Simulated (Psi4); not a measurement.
# SiNHF3 (SMILES [NH][Si](F)(F)F) at UCAM-B3LYP/6-31G(d) (spherical functions), part 2 of 2

Psi4 1.11. The steps go on from the part before.

**3. The singlet cation: the energy at CAM-B3LYP/6-31G(d) (spherical functions)**

Input file run.py:

```python
import psi4

psi4.set_memory(2200000000)
psi4.set_num_threads(1)
psi4.set_output_file('f3hnsi.out', False)

m = psi4.geometry("""
1 1
N
Si 1 1.72336
F 2 1.567525 1 109.35567
F 2 1.573461 3 107.79054 1 121.3266
F 2 1.573303 3 107.8234 4 117.44712
H 1 1.02148 2 114.2715 3 179.52235
symmetry c1
no_reorient
no_com
""")

psi4.set_options({
    'basis': '6-31G*',
    'reference': 'rks',
    'puream': True,
    'e_convergence': 1e-09,
    'd_convergence': 1e-08,
    'scf_type': 'pk',
    'dft_radial_points': 99,
    'dft_spherical_points': 590,
})

energy_value, wavefunction = psi4.energy('CAM-B3LYP', molecule=m, return_wfn=True)
print('E =', round(energy_value, 9))
for k, v in sorted(psi4.core.scalar_variables().items()):
    print(f'{k:45s} {v:18.10f}')
```

Command:

```
$ python run.py
```

f3hnsi.out:

```text
Psi4 1.11 release

   => Loading Basis Set <=

    Name: 6-31G*
    Role: ORBITAL
    Keyword: BASIS

         ---------------------------------------------------------
                                   SCF
                              RKS Reference
                        1 Threads,   2098 MiB Core
         ---------------------------------------------------------

  ==> Geometry <==

    Molecular point group: c1
    Full point group: C1

    Geometry (in Angstrom), charge = 1, multiplicity = 1:

       Center              X                  Y                   Z               Mass
    ------------   -----------------  -----------------  -----------------  -----------------
         N           -0.000111253578     0.001156902251    -1.777358406170    14.003074004430
         SI          -0.000111253578     0.001156902251    -0.053998406170    27.976926534650
         F           -0.000111253578    -1.477770597451     0.465528374900    18.998403162730
         F           -1.279915241916     0.712904161418     0.521585739741    18.998403162730
         F            1.280690031435     0.712852807635     0.518993161287    18.998403162730
         H           -0.007874083078     0.932313740074    -2.197248954116     1.007825032230

  Running in c1 symmetry.

  Rotational constants: A =      0.13652  B =      0.13458  C =      0.13342 [cm^-1]
  Rotational constants: A =   4092.89343  B =   4034.59443  C =   3999.83387 [MHz]
  Nuclear repulsion =  256.064937016476563

  Charge       = 1
  Multiplicity = 1
  Electrons    = 48
  Nalpha       = 24
  Nbeta        = 24

  ==> Algorithm <==

  SCF Algorithm Type is PK.
  DIIS enabled.
  MOM disabled.
  Fractional occupation disabled.
  Guess Type is SAD.
  Energy threshold   = 1.00e-09
  Density threshold  = 1.00e-08
  Integral threshold = 1.00e-12

  ==> Primary Basis <==

  Basis Set: 6-31G*
    Blend: 6-31G*
    Number of shells: 34
    Number of basis functions: 76
    Number of Cartesian functions: 81
    Spherical Harmonics?: true
    Max angular momentum: 2

  ==> DFT Potential <==

   => LibXC <=

    Version 7.1.2

   => Composite Functional: CAM-B3LYP <=

    CAM-B3LYP Hyb-GGA Exchange-Correlation Functional

    Deriv               =              1
    GGA                 =           TRUE
    Meta                =          FALSE

    Exchange Hybrid     =           TRUE
    MP2 Hybrid          =          FALSE

   => Exchange Functionals <=

    0.3500         Becke 88 [omega = 0.3300]
    0.4600   Short-range recipe for B88 functional - erf [omega = 0.3300]

   => Exact (HF) Exchange <=

    0.4600            HF,LR [omega = 0.3300]
    0.1900               HF

   => Correlation Functionals <=

    0.1900   Vosko, Wilk & Nusair (VWN5)
    0.8100   Lee, Yang & Parr

   => LibXC Density Thresholds  <==

    XC_HYB_GGA_XC_CAM_B3LYP:  1.00E-14

   => Molecular Quadrature <=

    Radial Scheme          =       TREUTLER
    Pruning Scheme         =           NONE
    Nuclear Scheme         =       TREUTLER

    Blocking Scheme        =         OCTREE
    BS radius alpha        =              1
    Pruning alpha          =              1
    Radial Points          =             99
    Spherical Points       =            590
    Total Points           =         336244
    Total Blocks           =           2486
    Max Points             =            256
    Max Functions          =             74
    Weights Tolerance      =       1.00E-15

  ==> Integral Setup <==

  Using in-core PK algorithm.
   Calculation information:
      Number of atoms:                   6
      Number of AO shells:              34
      Number of primitives:             91
      Number of atomic orbitals:        81
      Number of basis functions:        76

      Integral cutoff                 1.00e-12
      Number of threads:                 1

  Performing in-core PK
  Using 12846603 doubles for integral storage.
  We computed 158801 shell quartets total.
  Whereas there are 177310 unique shell quartets.

  Computing range-separated integrals for PK
  We computed 158801 wK shell quartets total.
  Whereas there are 177310 wK unique shell quartets.

  ==> DiskJK: Disk-Based J/K Matrices <==

    J tasked:                  Yes
    K tasked:                  Yes
    wK tasked:                 Yes
    Omega:               3.300E-01
    Memory [MiB]:              975
    Schwarz Cutoff:          1E-12

  Cached 100.0% of DFT collocation blocks in 0.584 [GiB].

  Minimum eigenvalue in the overlap matrix is 2.9825836206E-02.
  Reciprocal condition number of the overlap matrix is 7.8601915836E-03.
    Using symmetric orthogonalization.

  ==> Pre-Iterations <==

  SCF Guess: Superposition of Atomic Densities via on-the-fly atomic UHF (no occupation information).

   -------------------------
    Irrep   Nso     Nmo
   -------------------------
     A         76      76
   -------------------------
    Total      76      76
   -------------------------

  ==> Iterations <==

                        Total Energy        Delta E     RMS |[F,P]|

   @RKS iter SAD:  -643.55318816346130   -6.43553e+02   0.00000e+00
   @RKS iter   1:  -643.79088219513767   -2.37694e-01   7.58066e-03 DIIS/ADIIS
   @RKS iter   2:  -643.40168145392943    3.89201e-01   1.53947e-02 DIIS/ADIIS
   @RKS iter   3:  -643.90621616986368   -5.04535e-01   1.92030e-03 DIIS/ADIIS
   @RKS iter   4:  -643.91666259266640   -1.04464e-02   3.51416e-04 DIIS/ADIIS
   @RKS iter   5:  -643.91695810755778   -2.95515e-04   2.07608e-04 DIIS/ADIIS
   @RKS iter   6:  -643.91705130859793   -9.32010e-05   5.58725e-05 DIIS
   @RKS iter   7:  -643.91707050501168   -1.91964e-05   1.54587e-05 DIIS
   @RKS iter   8:  -643.91707655242249   -6.04741e-06   1.02205e-05 DIIS
   @RKS iter   9:  -643.91707957868300   -3.02626e-06   3.31350e-06 DIIS
   @RKS iter  10:  -643.91707972653512   -1.47852e-07   2.30575e-06 DIIS
   @RKS iter  11:  -643.91707976327211   -3.67370e-08   8.15697e-07 DIIS
   @RKS iter  12:  -643.91707977701185   -1.37397e-08   1.92527e-07 DIIS
   @RKS iter  13:  -643.91707977864053   -1.62868e-09   7.06071e-08 DIIS
   @RKS iter  14:  -643.91707977881208   -1.71553e-10   1.97313e-08 DIIS
   @RKS iter  15:  -643.91707977882459   -1.25056e-11   1.36377e-08 DIIS
   @RKS iter  16:  -643.91707977882970   -5.11591e-12   7.28892e-09 DIIS
  Energy and wave function converged.

  ==> Post-Iterations <==

   Electrons on quadrature grid:
      Ntotal   =   47.9999982454 ; deviation = -1.755e-06

    Orbital Energies [Eh]
    ---------------------

    Doubly Occupied:

       1A    -66.595105     2A    -25.040973     3A    -25.040430
       4A    -25.011692     5A    -14.899409     6A     -5.740929
       7A     -4.101251     8A     -4.100620     9A     -4.099891
      10A     -1.553479    11A     -1.527773    12A     -1.508639
      13A     -1.317223    14A     -0.958663    15A     -0.873943
      16A     -0.830075    17A     -0.821550    18A     -0.792832
      19A     -0.767040    20A     -0.766930    21A     -0.752018
      22A     -0.751143    23A     -0.728065    24A     -0.719964

    Virtual:

      25A     -0.536989    26A     -0.183451    27A     -0.112334
      28A     -0.088856    29A     -0.077879    30A     -0.032035
      31A      0.047068    32A      0.103497    33A      0.117473
      34A      0.145588    35A      0.343494    36A      0.370522
      37A      0.394364    38A      0.479217    39A      0.609914
      40A      0.637171    41A      0.701803    42A      0.737478
      43A      0.754946    44A      0.864353    45A      1.043514
      46A      1.053767    47A      1.075561    48A      1.089397
      49A      1.099451    50A      1.123999    51A      1.223543
      52A      1.235644    53A      1.271544    54A      1.341521
      55A      1.421054    56A      1.425873    57A      1.577116
      58A      1.587757    59A      1.607251    60A      1.639855
      61A      1.641598    62A      1.643758    63A      1.648820
      64A      1.669088    65A      1.675694    66A      1.719421
      67A      1.799586    68A      1.842725    69A      1.885075
      70A      2.012983    71A      2.061177    72A      2.110640
      73A      2.153284    74A      2.684601    75A      2.865867
      76A      2.881265

    Final Occupation by Irrep:
              A
    DOCC [    24 ]
    NA   [    24 ]
    NB   [    24 ]

  @RKS Final Energy:  -643.91707977882970

   => Energetics <=

    Nuclear Repulsion Energy =            256.0649370164765628
    One-Electron Energy =               -1390.6807810480975149
    Two-Electron Energy =                 535.2023976703678727
    DFT Exchange-Correlation Energy =     -44.5036334175765091
    Empirical Dispersion Energy =           0.0000000000000000
    VV10 Nonlocal Energy =                  0.0000000000000000
    Total Energy =                       -643.9170797788297023

Computation Completed

Properties will be evaluated at   0.000000,   0.000000,   0.000000 [a0]

Properties computed using the SCF density matrix

 Multipole Moments:

 ------------------------------------------------------------------------------------
     Multipole            Electronic (a.u.)      Nuclear  (a.u.)        Total (a.u.)
 ------------------------------------------------------------------------------------

 L = 1.  Multiply by 2.5417464519 to convert [e a0] to [Debye]
 Dipole X            :          0.0029988           -0.0080098           -0.0050109
 Dipole Y            :         -0.0268627            0.9231048            0.8962421
 Dipole Z            :          1.0360878           -3.4766614           -2.4405736
 Magnitude           :                                                    2.5999374

 ------------------------------------------------------------------------------------

	total time  =         21 seconds =       0.35 minutes
```

Standard output:

```text
E = -643.917079779
CURRENT ENERGY                                   -643.9170797788
CURRENT REFERENCE ENERGY                         -643.9170797788
DD SOLVATION ENERGY                                 0.0000000000
DFT FUNCTIONAL TOTAL ENERGY                      -643.9170797788
DFT TOTAL ENERGY                                 -643.9170797788
DFT VV10 ENERGY                                     0.0000000000
DFT XC ENERGY                                     -44.5036334176
GRID ELECTRONS ALPHA                               23.9999991227
GRID ELECTRONS BETA                                23.9999991227
GRID ELECTRONS TOTAL                               47.9999982454
NUCLEAR REPULSION ENERGY                          256.0649370165
ONE-ELECTRON ENERGY                             -1390.6807810481
PCM POLARIZATION ENERGY                             0.0000000000
PE ENERGY                                           0.0000000000
SCF ITERATION ENERGY                             -643.9170797788
SCF ITERATIONS                                     16.0000000000
SCF TOTAL ENERGY                                 -643.9170797788
TWO-ELECTRON ENERGY                               535.2023976704
XC GRID RADIAL POINTS                              99.0000000000
XC GRID SPHERICAL POINTS                          590.0000000000
XC GRID TOTAL POINTS                           336244.0000000000
```

Wall time 24 s (1 thread of Intel Xeon Platinum 8259CL at 2.50GHz (Skylake/Cascade Lake), shared host); peak memory 0.92 GiB.

**4. Results**

This closing draws on all 2 parts.

Level: UCAM-B3LYP/6-31G* (spherical functions).

```
                                          quantity          value
                      doublet SiNHF3: total energy  -644.40285 Eh
                     doublet SiNHF3: dipole moment         1.91 D
doublet SiNHF3: HOMO energy (highest over α and β)      -10.35 eV
 doublet SiNHF3: LUMO energy (lowest over α and β)       -2.96 eV
                              doublet SiNHF3: ⟨S²⟩          0.753
          doublet SiNHF3: largest force on an atom     0.487 eV/Å
                      singlet cation: total energy  -643.91708 Eh
                       singlet cation: HOMO energy      -19.59 eV
                       singlet cation: LUMO energy      -14.61 eV
                     singlet cation: HOMO–LUMO gap        4.98 eV
vertical ionisation energy (to the singlet cation)      13.219 eV
```

What this shows: The vertical ionisation energy comes to 13.22 eV (1275 kJ/mol). The largest force (doublet SiNHF3) is 0.49 eV/Å: the shape isn't a stationary point for this species at this level. Only the singlet of the ionised species was computed; a triplet could lie lower.
